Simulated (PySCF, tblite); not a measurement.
# C₅H₉ClSeSi₂: geometry, infrared bands and NMR shifts

Wanted: the infrared bands and NMR shifts of C₅H₉ClSeSi₂ (`[SiH3]/C=C(\Cl)[Se][SiH2]C1=CC1`), by calculation.

Computed with tblite 0.8.0 and PySCF 2.14.0, with density-fitted response routines of our own, on a single molecule in the gas phase. Atoms count from 0, in the outputs and in this text.

**1. Starting geometry**

18 atoms, charge 0, multiplicity 1; geometry from: force field or distance geometry start.

Bonds of the start (Å): Si0–C1 1.86, C1–C2 1.35, C2–Cl3 1.74, C2–Se4 1.93, Se4–Si5 2.28, Si5–C6 1.84, C6–C7 1.45, C7–C8 1.40, C8–C6 1.40, Si0–H9 1.48, Si0–H10 1.46, Si0–H11 1.47, C1–H12 1.07, Si5–H13 1.46, Si5–H14 1.47, C7–H15 1.08, C8–H16 1.11, C8–H17 1.10.

**2. Geometry optimisation with GFN2-xTB**

What the job is given:

```
{"job": {"kind": "relax", "xc": "GFN2-xTB", "basis": "xTB"}, "charge": 0, "multiplicity": 1}
Si     2.546700     1.249700    -0.118300
C      1.239600     0.327000    -1.071700
C      1.177500    -1.019600    -1.099000
Cl     2.324600    -2.054800    -0.288800
Se    -0.259000    -1.848300    -2.082200
Si    -1.575900    -1.923500    -0.225500
C     -1.733600    -0.227100     0.478400
C     -2.136700     1.161300     0.363300
C     -1.540400     0.673900     1.531100
H      2.444800     0.896000     1.311000
H      3.866600     0.898900    -0.634100
H      2.310000     2.693800    -0.274100
H      0.498300     0.914700    -1.580400
H     -2.897200    -2.440500    -0.577500
H     -0.949200    -2.795000     0.776800
H     -2.583800     1.964900    -0.204800
H     -2.248500     0.544900     2.379500
H     -0.492500     0.990100     1.664500
```

The run is started by

```sh
> OMP_NUM_THREADS=1 python probes_run.py task.json out
```

This one command runs all jobs of the session in turn.

Output:

```text
step      E/eV     max force
  0    -716.53198    6.193
  1    -717.43029    1.848
  2    -717.52547    2.621
  3    -717.62152    0.708
  4    -717.66008    0.610
  5    -717.68963    0.435
  6    -717.70855    0.260
  7    -717.71347    0.179
  8    -717.71797    0.175
  9    -717.72294    0.174
 10    -717.72764    0.176
 11    -717.73163    0.145
 12    -717.73454    0.119
 13    -717.73643    0.096
 14    -717.73765    0.089
 15    -717.73863    0.084
 16    -717.73954    0.083
 17    -717.74043    0.072
 18    -717.74133    0.091
 19    -717.74226    0.091
 20    -717.74307    0.065
 21    -717.74365    0.056
 22    -717.74405    0.060
 23    -717.74442    0.061
 24    -717.74482    0.061
 25    -717.74523    0.060
 26    -717.74558    0.055
 27    -717.74588    0.044
 28    -717.74615    0.046
 29    -717.74641    0.046
 30    -717.74664    0.047
 31    -717.74686    0.052
 32    -717.74710    0.047
 33    -717.74738    0.052
 34    -717.74768    0.046
 35    -717.74794    0.039
 36    -717.74815    0.031
 37    -717.74834    0.041
 38    -717.74853    0.042
 39    -717.74870    0.035
 40    -717.74881    0.026
 41    -717.74889    0.021
 42    -717.74898    0.025
 43    -717.74909    0.036
 44    -717.74924    0.050
 45    -717.74943    0.046
 46    -717.74962    0.033
 47    -717.74978    0.033
 48    -717.74992    0.031
 49    -717.75005    0.036
 50    -717.75018    0.029
 51    -717.75031    0.027
 52    -717.75043    0.026
 53    -717.75057    0.036
 54    -717.75077    0.048
 55    -717.75107    0.058
 56    -717.75146    0.058
 57    -717.75179    0.041
 58    -717.75196    0.024
 59    -717.75206    0.021
 60    -717.75217    0.032
 61    -717.75233    0.041
 62    -717.75250    0.035
 63    -717.75263    0.024
 64    -717.75272    0.023
 65    -717.75280    0.031
 66    -717.75290    0.036
 67    -717.75302    0.030
 68    -717.75313    0.032
 69    -717.75325    0.027
 70    -717.75338    0.039
 71    -717.75355    0.043
 72    -717.75373    0.038
 73    -717.75393    0.042
 74    -717.75415    0.040
 75    -717.75445    0.050
 76    -717.75481    0.051
 77    -717.75520    0.063
 78    -717.75555    0.054
 79    -717.75585    0.043
 80    -717.75606    0.043
 81    -717.75624    0.068
 82    -717.75651    0.045
 83    -717.75700    0.049
 84    -717.75736    0.063
 85    -717.75795    0.071
 86    -717.75852    0.078
 87    -717.75914    0.064
 88    -717.75966    0.060
 89    -717.75953    0.073
 90    -717.76015    0.040
 91    -717.76026    0.035
 92    -717.76052    0.038
 93    -717.76068    0.050
 94    -717.76125    0.070
 95    -717.76177    0.056
 96    -717.76223    0.045
 97    -717.76252    0.039
 98    -717.76284    0.038
 99    -717.76326    0.047
100    -717.76375    0.063
101    -717.76408    0.069
102    -717.76462    0.053
103    -717.76510    0.061
104    -717.76551    0.056
105    -717.76597    0.084
106    -717.76625    0.058
107    -717.76651    0.033
108    -717.76663    0.024
109    -717.76672    0.020
110    -717.76683    0.029
111    -717.76699    0.034
112    -717.76713    0.040
113    -717.76729    0.025
114    -717.76745    0.032
115    -717.76762    0.027
116    -717.76777    0.031
117    -717.76792    0.030
118    -717.76811    0.031
119    -717.76841    0.053
120    -717.76889    0.071
121    -717.76954    0.085
122    -717.77020    0.060
123    -717.77072    0.044
124    -717.77111    0.045
125    -717.77152    0.059
126    -717.77203    0.072
127    -717.77272    0.074
128    -717.77374    0.064
129    -717.77447    0.065
130    -717.77519    0.062
131    -717.77608    0.064
132    -717.77690    0.054
133    -717.77755    0.048
134    -717.77771    0.076
135    -717.77835    0.065
136    -717.77868    0.050
137    -717.77969    0.048
138    -717.78013    0.070
139    -717.78094    0.072
140    -717.78175    0.058
141    -717.78206    0.078
142    -717.78250    0.080
143    -717.78287    0.052
144    -717.78335    0.049
145    -717.78373    0.049
146    -717.78411    0.063
147    -717.78442    0.036
148    -717.78466    0.053
149    -717.78493    0.054
150    -717.78529    0.044
151    -717.78590    0.062
152    -717.78629    0.053
153    -717.78669    0.065
154    -717.78698    0.033
155    -717.78720    0.037
156    -717.78743    0.038
157    -717.78775    0.050
158    -717.78816    0.061
159    -717.78870    0.062
160    -717.78928    0.063
161    -717.78983    0.057
162    -717.79032    0.059
163    -717.79074    0.071
164    -717.79107    0.040
165    -717.79134    0.040
166    -717.79155    0.039
167    -717.79184    0.043
168    -717.79224    0.051
169    -717.79268    0.053
170    -717.79302    0.054
171    -717.79326    0.043
172    -717.79347    0.031
173    -717.79370    0.030
174    -717.79394    0.036
175    -717.79419    0.039
176    -717.79439    0.036
177    -717.79458    0.032
178    -717.79476    0.030
179    -717.79494    0.019
180    -717.79509    0.031
181    -717.79522    0.031
182    -717.79535    0.026
183    -717.79549    0.029
184    -717.79562    0.023
185    -717.79573    0.021
186    -717.79583    0.023
187    -717.79590    0.018
188    -717.79595    0.014
189    -717.79598    0.010
```

Step by step: (not every step is listed)

```
step  energy from step 0 (eV)  largest force (eV/Å)
   0                   0.0000                6.1933
   1                  -0.8983                1.8477
   2                  -0.9935                2.6211
   3                  -1.0895                0.7079
   4                  -1.1281                0.6099
   5                  -1.1576                0.4354
   6                  -1.1766                0.2596
   7                  -1.1815                0.1787
   8                  -1.1860                0.1746
  25                  -1.2133                0.0600
  42                  -1.2170                0.0248
  59                  -1.2201                0.0210
  76                  -1.2228                0.0511
  93                  -1.2287                0.0497
 110                  -1.2349                0.0292
 127                  -1.2407                0.0741
 144                  -1.2514                0.0488
 161                  -1.2579                0.0568
 178                  -1.2628                0.0299
 184                  -1.2636                0.0234
 185                  -1.2638                0.0212
 186                  -1.2639                0.0228
 187                  -1.2639                0.0182
 188                  -1.2640                0.0141
 189                  -1.2640                0.0097
```

Close pairs (by a distance rule), those that changed most:

```
   bond  before (Å)  after (Å)  change (Å)
  C6–C7       1.450      1.307      -0.143
  C6–C8       1.399      1.519      +0.120
  C7–C8       1.399      1.487      +0.088
Se4–Si5       2.278      2.315      +0.038
 C8–H16       1.113      1.084      -0.028
  C1–C2       1.348      1.324      -0.024
 C2–Cl3       1.745      1.724      -0.021
 Si0–C1       1.862      1.882      +0.020
```

The final coordinates are the input of the step that follows.

**3. Infrared spectrum with GFN2-xTB**

What the job is given:

```
{"job": {"kind": "ir", "xc": "GFN2-xTB", "basis": "xTB"}, "charge": 0, "multiplicity": 1}
Si     2.914067     1.379610    -0.328748
C      1.640710     0.482933    -1.385963
C      1.018226    -0.613108    -0.979901
Cl     1.365134    -1.289567     0.567170
Se    -0.266182    -1.582550    -2.023435
Si    -1.782304    -2.005934    -0.325383
C     -2.028777    -0.416328     0.594373
C     -2.597053     0.749068     0.761730
C     -1.501413     0.453930     1.722554
H      2.277003     1.799484     0.921956
H      4.037418     0.487925    -0.040153
H      3.359025     2.541901    -1.096869
H      1.382150     0.859469    -2.365570
H     -2.981252    -2.406265    -1.056874
H     -1.241441    -3.041630     0.551596
H     -3.322504     1.469427     0.473391
H     -1.739247     0.189899     2.746937
H     -0.542320     0.948053     1.611543
```

Output:

```text
mode    cm-1     km/mol
  1     -23.8      0.35
  2      17.3      0.51
  3      51.1      0.09
  4      64.8      1.45
  5      89.9      0.89
  6     119.6      0.25
  7     122.5      1.16
  8     145.7      0.67
  9     202.7      1.45
 10     210.1      1.36
 11     252.0      1.10
 12     265.8      2.88
 13     345.6     68.02
 14     415.3      4.76
 15     471.0     56.46
 16     490.7     30.12
 17     539.2      6.32
 18     552.5     58.77
 19     560.9     10.96
 20     598.1     40.92
 21     665.7    377.75
 22     682.6     15.81
 23     709.7     32.90
 24     740.9    246.24
 25     767.5     45.66
 26     776.4    156.18
 27     789.4    135.62
 28     791.3    317.76
 29     807.3    273.66
 30     920.1     12.87
 31     949.6     23.15
 32     984.2      0.14
 33    1036.9     19.92
 34    1046.4     12.54
 35    1186.0      0.55
 36    1191.2     39.29
 37    1485.0      2.30
 38    1595.9    220.63
 39    1797.1     42.14
 40    2248.2    234.15
 41    2267.5     96.99
 42    2270.6    181.41
 43    2273.7    436.45
 44    2276.9    289.48
 45    3010.2     50.01
 46    3024.5     38.42
 47    3059.3      8.61
 48    3230.6      6.72
```

Which atoms move in the most intense modes:

```
cm⁻¹  km/mol                                 atoms
 666   377.8          H13 42 %, H14 36 %, Si5 12 %
 741   246.2                    H14 49 %, H13 44 %
 791   317.8           H10 39 %, H11 24 %, H9 22 %
 807   273.7  C1 34 %, Si0 21 %, H12 18 %, C2 12 %
1596   220.6                      C1 51 %, C2 48 %
2248   234.2                               H9 95 %
2274   436.4                    H11 72 %, H13 23 %
2277   289.5                    H13 72 %, H11 20 %
```

**4. Shielding tensors: PBE0/pcSseg-1**

Same as in step 3 but for these lines:

```diff
@@ -1,2 +1,2 @@
-{"job": {"kind": "ir", "xc": "GFN2-xTB", "basis": "xTB"}, "charge": 0, "multiplicity": 1}
+{"job": {"kind": "nmr", "xc": "PBE0", "basis": "pcSseg-1"}, "charge": 0, "multiplicity": 1}
 Si     2.914067     1.379610    -0.328748
```

Method: GIAO PBE0/pcSseg-1 NMR shielding, non-relativistic, gas phase.

Output:

```text
coarse grid: 74624 points
cycle   1  E = -3635.2870519232  dE =  1.104e-01  |g| = 7.887e-01  |ddm| = 4.287e+00
cycle   2  E = -3635.2379109758  dE =  4.914e-02  |g| = 7.379e-01  |ddm| = 9.434e-01
cycle   3  E = -3635.3282309712  dE = -9.032e-02  |g| = 2.869e-01  |ddm| = 8.242e-01
cycle   4  E = -3635.3487424165  dE = -2.051e-02  |g| = 7.423e-02  |ddm| = 3.174e-01
cycle   5  E = -3635.3498951326  dE = -1.153e-03  |g| = 2.147e-02  |ddm| = 8.090e-02
cycle   6  E = -3635.3500053247  dE = -1.102e-04  |g| = 7.188e-03  |ddm| = 2.558e-02
cycle   7  E = -3635.3500178578  dE = -1.253e-05  |g| = 2.153e-03  |ddm| = 8.030e-03
cycle   8  E = -3635.3500189713  dE = -1.113e-06  |g| = 6.925e-04  |ddm| = 2.571e-03
final grid: 153064 points
cycle   9  E = -3635.3500779985  dE =  1.313e-07  |g| = 1.076e-03  |ddm| = 2.838e-03
cycle  10  E = -3635.3500774170  dE =  5.815e-07  |g| = 1.820e-03  |ddm| = 3.122e-03
cycle  11  E = -3635.3500783007  dE = -8.837e-07  |g| = 1.679e-04  |ddm| = 1.951e-03
cycle  12  E = -3635.3500783080  dE = -7.338e-09  |g| = 2.576e-05  |ddm| = 1.704e-04
cycle  13  E = -3635.3500783082  dE = -1.637e-10  |g| = 5.357e-06  |ddm| = 2.990e-05
converged SCF energy = -3635.3500783082

GIAO shielding tensors (ppm)
atom      isotropic    diamagn.    paramagn.     s11        s22        s33       span
  0 Si     435.659     879.886    -444.227    418.741    424.664    463.571     44.830
  1 C       52.221     257.741    -205.520    -58.407     71.579    143.492    201.898
  2 C       26.845     258.461    -231.616    -84.104     74.170     90.470    174.574
  3 Cl     574.892    1150.661    -575.770    363.454    501.910    859.311    495.857
  4 Se    1501.091    3000.017   -1498.926    897.591   1298.041   2307.640   1410.049
  5 Si     395.737     878.729    -482.992    359.613    395.292    432.306     72.693
  6 C       65.852     257.298    -191.446    -82.807     80.349    200.013    282.820
  7 C       43.730     259.726    -215.997   -115.950     67.366    179.773    295.723
  8 C      176.184     245.622     -69.438    130.751    151.657    246.144    115.393
  9 H       27.571      29.379      -1.808     23.287     27.915     31.512      8.225
 10 H       27.475      28.686      -1.211     23.496     26.383     32.546      9.051
 11 H       27.839      28.364      -0.525     24.368     25.528     33.621      9.253
 12 H       25.392      32.779      -7.387     22.545     22.856     30.774      8.230
 13 H       26.424      26.970      -0.545     22.899     23.943     32.432      9.533
 14 H       25.971      28.297      -2.325     22.509     24.070     31.335      8.827
 15 H       23.273      33.383     -10.110     17.943     24.816     27.060      9.118
 16 H       30.539      29.408       1.131     25.094     26.597     39.926     14.832
 17 H       30.523      31.926      -1.403     24.080     28.758     38.732     14.652
```

It took 2.1 min on 1 thread of Arm Neoverse N1, shared host; peak memory 1.2 GiB.

Shifts follow as δ = σ(reference) − σ, with reference shieldings (ppm) from runs at the same level and on the same kind of geometry: ¹H TMS 31.72, ¹³C TMS 186.9, ²⁹Si TMS 349.2, ⁷⁷Se Me2Se 1758, ³⁵Cl HCl 950. The references are single molecules in the gas phase. Atoms listed in one row are averaged.

```
       atoms                               environment  σ (ppm)  δ (ppm)
          C2           fully substituted alkene carbon     26.8    160.1
          C7                                 alkene CH     43.7    143.2
          C1                                 alkene CH     52.2    134.7
          C6           fully substituted alkene carbon     65.9    121.1
          C8                three-membered-ring carbon    176.2     10.7
         H15                  hydrogen on an alkene CH    23.27     8.44
         H12                  hydrogen on an alkene CH    25.39     6.33
    H13, H14     hydrogen on a silicon bonded to C, Se    26.20     5.52
H9, H10, H11         hydrogen on a silicon bonded to C    27.63     4.09
    H16, H17  hydrogen on a three-membered-ring carbon    30.53     1.19
         Si5              silicon bonded to C, Se, 2 H    395.7    -46.6
         Si0                  silicon bonded to C, 3 H    435.7    -86.5
         Cl3                      chlorine bonded to C      575      375
         Se4                  selenium bonded to C, Si     1501      257
```

The run also stored atomic charges by several schemes (e):

```
atoms  Mulliken    IAO  Hirshfeld  ESP fit
  Si0      0.56   0.60       0.30     0.31
   C1     -0.27  -0.46      -0.16    -0.01
   C2     -0.29  -0.13      -0.01    -0.20
  Cl3     -0.04   0.00       0.04    -0.01
  Se4     -0.19  -0.04      -0.03    -0.10
  Si5      0.71   0.65       0.30     0.20
   C6     -0.35  -0.30      -0.12    -0.07
   C7     -0.11  -0.12      -0.03    -0.24
   C8     -0.15  -0.26      -0.10    -0.03
```

Mayer bond orders: Si0–C1 0.87, C1–C2 1.81, C2–Cl3 1.05, C2–Se4 1.01, Se4–Si5 0.87, Si5–C6 0.89, C6–C7 1.71, C7–C8 0.96, C8–C6 0.90.

Ring of atoms C6, C7, C8: NICS(0) -28.6, NICS(1) -7.5, NICS(1)zz -16.8 ppm (means of both faces).

In rings of three or four atoms NICS is ruled by the nearby σ bonds, so it says little on aromaticity.

**5. Summary of results**

```
                                                              quantity                                 value
                             strongest single infrared mode (GFN2-xTB)                 2274 cm⁻¹, 436 km/mol
                                          zero-point energy (GFN2-xTB)                         68.8 kcal/mol
                                ¹³C shifts against TMS (PBE0/pcSseg-1)  160.1, 143.2, 134.7, 121.1, 10.7 ppm
¹H shifts against TMS (PBE0/pcSseg-1, means over atoms taken as alike)      8.44, 6.33, 5.52, 4.09, 1.19 ppm
                               ²⁹Si shifts against TMS (PBE0/pcSseg-1)                      -46.6, -86.5 ppm
                               ³⁵Cl shifts against HCl (PBE0/pcSseg-1)                               375 ppm
                             ⁷⁷Se shifts against Me2Se (PBE0/pcSseg-1)                               257 ppm
```

What this shows: The optimisation took 189 steps and gained 1.264 eV; among the close pairs (by a distance rule), C6–C7 changed most, from 1.450 to 1.307 Å. The lowest mode is imaginary (24i cm⁻¹), so the xTB geometry is not a minimum. GFN2-xTB is a fitted tight-binding method: band positions and strengths are rough. Its intensities can rank the bands wrongly. At PBE0/pcSseg-1: The widest tensor belongs to Se4: span 1410 ppm, with a paramagnetic part of -1499 ppm. Spin-orbit coupling is left out, which matters for shieldings and couplings at and beside the heavy atoms.
